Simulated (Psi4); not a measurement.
# HF/6-31G(d) (spherical functions) run of Si4H10 (SMILES [SiH3][SiH]([SiH3])[SiH3])

What is the vertical ionisation energy of Si4H10 at HF/6-31G* (spherical functions)? Input form: a QCSchema input.

The calculation is run with Psi4 1.11.

3 further runs of the same task are left out: 3 set aside as unsound or not needed. Runs told in other sessions of the task aren't counted.

## (1) The system as given

The species is Si4H10 (14 atoms), meant as a singlet with charge 0. As SMILES, `[SiH3][SiH]([SiH3])[SiH3]`. The shape is that of a PBE0-D4/def2-TZVP optimisation.

Bond lengths: Si1–Si2 2.337 Å, Si2–Si3 2.337 Å, Si2–Si4 2.337 Å, Si1–H5 1.488 Å, Si1–H6 1.488 Å, Si1–H7 1.488 Å, Si2–H8 1.492 Å, Si3–H9 1.488 Å, Si3–H10 1.488 Å, Si3–H11 1.488 Å, Si4–H12 1.488 Å, Si4–H13 1.488 Å, Si4–H14 1.488 Å. Some angles: Si1–Si2–Si3 109.6°, Si1–Si2–Si4 109.6°, Si3–Si2–Si4 109.6°, Si1–Si2–H8 109.3°, Si3–Si2–H8 109.3°, Si4–Si2–H8 109.3°, Si2–Si1–H5 110.8°, Si2–Si1–H6 110.8°, Si2–Si1–H7 109.2°, Si2–Si3–H9 109.2°.

## (2) Energy and forces at HF/6-31G(d) (spherical functions)

The input, job.json:

```json
{
  "schema_name": "qcschema_input",
  "schema_version": 1,
  "molecule": {
    "schema_name": "qcschema_molecule",
    "schema_version": 2,
    "symbols": ["Si", "Si", "Si", "Si", "H", "H", "H", "H", "H", "H", "H", "H", "H", "H"],
    "geometry": [-2.99823947, 0.84994212, -2.77453369, -0.82713312, -0.06296567, 0.96198398, 2.12405216, 3.12020239, 1.77840236, 1.24729483, -3.94181752, 0.56215573, -4.89212299, -1.1488212, -3.34243419, -4.32276741, 3.32227081, -2.58081787, -1.16339099, 0.97859467, -4.90117478, -2.66360677, -0.20250305, 3.09788473, 3.95143622, 3.2546753, -0.35426696, 3.5438223, 2.58221626, 4.14466072, 0.85534674, 5.61624715, 2.03238155, 2.65417703, -4.56841291, 2.91426004, 3.07789143, -3.79485352, -1.56692311, -0.58675996, -6.00475594, 0.02844038],
    "molecular_charge": 0,
    "molecular_multiplicity": 1,
    "fix_symmetry": "c1",
    "fix_com": true,
    "fix_orientation": true
  },
  "driver": "gradient",
  "model": {
    "method": "hf",
    "basis": "6-31G*"
  },
  "keywords": {
    "reference": "rhf",
    "puream": true,
    "e_convergence": 1e-09,
    "d_convergence": 1e-08,
    "scf_type": "pk",
    "scf_properties": ["MULLIKEN_CHARGES", "QUADRUPOLE", "LOWDIN_CHARGES"]
  }
}
```

Started as:

```sh
psi4 --qcschema job.json -n 1 --memory 2200MB
```

stdout:

```text
[...]
  Running in c1 symmetry.
[...]
  Nuclear repulsion =  328.836297863408276
[...]
  Multiplicity = 1
[...]
  Nalpha       = 33
  Nbeta        = 33
[...]
    Number of basis functions: 92
[...]
   @RHF iter   1: -1161.39560981330419   -9.66907e-01   2.19470e-03 DIIS/ADIIS
[...]
   @RHF iter  10: -1161.46361438534086   -3.86535e-12   1.94732e-09 DIIS
[...]
    Orbital Energies [Eh]
    ---------------------
    Doubly Occupied:
       1A    -68.756877     2A    -68.756877     3A    -68.756866
       4A    -68.742882     5A     -6.123033     6A     -6.123032
       7A     -6.123030     8A     -6.112258     9A     -4.228131
      10A     -4.228130    11A     -4.228128    12A     -4.228116
      13A     -4.228116    14A     -4.228116    15A     -4.227929
      16A     -4.227928    17A     -4.227923    18A     -4.217145
      19A     -4.216951    20A     -4.216951    21A     -0.782375
      22A     -0.717777    23A     -0.717776    24A     -0.628820
      25A     -0.505303    26A     -0.494173    27A     -0.494159
      28A     -0.484687    29A     -0.484667    30A     -0.480973
      31A     -0.443276    32A     -0.384292    33A     -0.384287
[...]
  @RHF Final Energy: -1161.46361438534086
   => Energetics <=
    Nuclear Repulsion Energy =            328.8362978634082765
    One-Electron Energy =               -2266.1978573536116528
    Two-Electron Energy =                 775.8979451048626288
    Total Energy =                      -1161.4636143853408612
[...]
 Multipole Moments:
 ------------------------------------------------------------------------------------
     Multipole            Electronic (a.u.)      Nuclear  (a.u.)        Total (a.u.)
 ------------------------------------------------------------------------------------
 L = 1.  Multiply by 2.5417464519 to convert [e a0] to [Debye]
 Dipole X            :          5.8594036           -5.9023328           -0.0429292
 Dipole Y            :          0.4469843           -0.4502839           -0.0032996
 Dipole Z            :         -6.8141974            6.8641278            0.0499304
 Magnitude           :                                                    0.0659306
 L = 2.  Multiply by 1.3450342976 to convert [e a0^2] to [Debye ang]
 Quadrupole XX       :       -364.0005822          317.2070016          -46.7935805
 Quadrupole XY       :         13.8286020          -13.8024965            0.0261055
[...]
  Mulliken Charges: (a.u.)
   Center  Symbol    Alpha    Beta     Spin     Total
       1    SI     6.77915  6.77915  0.00000  0.44169
       2    SI     7.03832  7.03832  0.00000 -0.07665
       3    SI     6.77915  6.77915  0.00000  0.44170
       4    SI     6.77915  6.77915  0.00000  0.44169
       5     H     0.56329  0.56329  0.00000 -0.12657
       6     H     0.56332  0.56332  0.00000 -0.12663
       7     H     0.56407  0.56407  0.00000 -0.12813
       8     H     0.55222  0.55222  0.00000 -0.10444
       9     H     0.56407  0.56407  0.00000 -0.12814
      10     H     0.56330  0.56330  0.00000 -0.12661
      11     H     0.56329  0.56329  0.00000 -0.12659
[...]
  -Total Gradient:
     Atom            X                  Y                   Z
    ------   -----------------  -----------------  -----------------
       1        0.005153254464    -0.001797950875     0.006728114289
       2        0.004571811924     0.000348474662    -0.005312187424
       3       -0.005251875288    -0.006410321549    -0.002522546108
       4       -0.003473305731     0.007934268363    -0.000057795486
       5       -0.002525289694    -0.002869507724    -0.000373042661
       6       -0.001726703568     0.003356747176     0.000687141734
       7        0.002731188030     0.000068094706    -0.002452574377
       8       -0.002276234644    -0.000172060700     0.002648933107
       9        0.002133098157    -0.000183593076    -0.002976564711
      10        0.001641570484    -0.001034459738     0.003313076287
      11       -0.002104076841     0.003191367696     0.000369961456
      12        0.001699582184    -0.000535241578     0.003400139157
[...]
```

It took 7.5 s on 1 thread of AMD EPYC 9R45 (Zen 5), shared host; peak memory 0.32 GiB.

## (3) The doublet cation at the same level

The input, input.json:

```json
{
 "schema_name": "qcschema_input",
 "schema_version": 1,
 "molecule": {
  "schema_name": "qcschema_molecule",
  "schema_version": 2,
  "symbols": ["Si", "Si", "Si", "Si", "H", "H", "H", "H", "H", "H", "H", "H", "H", "H"],
  "geometry": [-2.99823947, 0.84994212, -2.77453369, -0.82713312, -0.06296567, 0.96198398, 2.12405216, 3.12020239, 1.77840236, 1.24729483, -3.94181752, 0.56215573, -4.89212299, -1.1488212, -3.34243419, -4.32276741, 3.32227081, -2.58081787, -1.16339099, 0.97859467, -4.90117478, -2.66360677, -0.20250305, 3.09788473, 3.95143622, 3.2546753, -0.35426696, 3.5438223, 2.58221626, 4.14466072, 0.85534674, 5.61624715, 2.03238155, 2.65417703, -4.56841291, 2.91426004, 3.07789143, -3.79485352, -1.56692311, -0.58675996, -6.00475594, 0.02844038],
  "molecular_charge": 1,
  "molecular_multiplicity": 2,
  "fix_symmetry": "c1",
  "fix_com": true,
  "fix_orientation": true
 },
 "driver": "gradient",
 "model": {
  "method": "scf",
  "basis": "6-31G*"
 },
 "keywords": {
  "reference": "uhf",
  "puream": true,
  "e_convergence": 1e-09,
  "d_convergence": 1e-08,
  "scf_type": "pk",
  "maxiter": 100,
  "scf_properties": ["DIPOLE", "QUADRUPOLE", "MULLIKEN_CHARGES"]
 }
}
```

Started as:

```sh
psi4 --qcschema input.json -n 1 --memory 2200MB
```

stdout, shortened:

```text
[...]
  Running in c1 symmetry.
[...]
  Nuclear repulsion =  328.836297863408276
[...]
  Multiplicity = 2
[...]
  Nalpha       = 33
  Nbeta        = 32
[...]
    Number of basis functions: 92
[...]
   @UHF iter   1: -1161.03057453468705   -6.01872e-01   2.45226e-03 ADIIS/DIIS
[...]
   @UHF iter  23: -1161.12254373413680   -5.22959e-12   7.70865e-09 DIIS
[...]
   @S^2 Observed:                7.673925726E-01
[...]
  @UHF Final Energy: -1161.12254373413680
   => Energetics <=
    Nuclear Repulsion Energy =            328.8362978634082765
    One-Electron Energy =               -2253.3956522562702958
    Two-Electron Energy =                 763.4368106587254488
    Total Energy =                      -1161.1225437341367979
  UHF NO Occupations:
  HONO-2 :   31  A 1.9984026
  HONO-1 :   32  A 1.9944423
  HONO-0 :   33  A 1.0000000
  LUNO+0 :   34  A 0.0055577
  LUNO+1 :   35  A 0.0015974
[...]
 Multipole Moments:
[...]
  -Total Gradient:
     Atom            X                  Y                   Z
    ------   -----------------  -----------------  -----------------
       1        0.037925792136    -0.018072664373     0.077688059668
       2       -0.015751657570     0.013082541863    -0.064728616118
       3       -0.018466043743    -0.040077510416     0.004289765707
       4       -0.008585334411     0.039611434823     0.018020884929
       5       -0.009564136150     0.001067725309    -0.014219178251
       6       -0.008930017610     0.005992851561    -0.013372477136
       7       -0.003409522940     0.002948892489    -0.014779951458
       8       -0.000029647975    -0.001807825312     0.010528118812
       9        0.006918109182     0.004603787672    -0.003256800115
      10        0.009327136935     0.008607427145     0.004356291630
      11        0.000011565046     0.008437720487     0.001153683431
      12        0.006830694195    -0.011519527847     0.000888816424
[...]
```

Run time: 8.1 s. Hardware: 1 thread of AMD EPYC 9R45 (Zen 5), shared host; peak memory 0.33 GiB.

## (4) What came out

At HF/6-31G* (spherical functions):

```
                                          quantity           value
                      singlet Si4H10: total energy  -1161.46361 Eh
                     singlet Si4H10: dipole moment          0.17 D
                       singlet Si4H10: HOMO energy       -10.46 eV
                       singlet Si4H10: LUMO energy         3.17 eV
                     singlet Si4H10: HOMO–LUMO gap        13.63 eV
          singlet Si4H10: largest force on an atom      0.445 eV/Å
                      doublet cation: total energy  -1161.12254 Eh
doublet cation: HOMO energy (highest over α and β)       -15.24 eV
 doublet cation: LUMO energy (lowest over α and β)        -8.11 eV
                              doublet cation: ⟨S²⟩           0.767
          doublet cation: largest force on an atom      4.542 eV/Å
vertical ionisation energy (to the doublet cation)        9.281 eV
```

**Reading.** The vertical ionisation energy comes to 9.28 eV (895 kJ/mol). The largest force (singlet Si4H10) is 0.45 eV/Å: the shape isn't a stationary point for this species at this level. −ε(HOMO) before ionisation, 10.46 eV, is 1.18 eV above this ionisation energy. Mulliken charges (doublet cation) run from -0.08 on H9 to +0.59 on Si1.
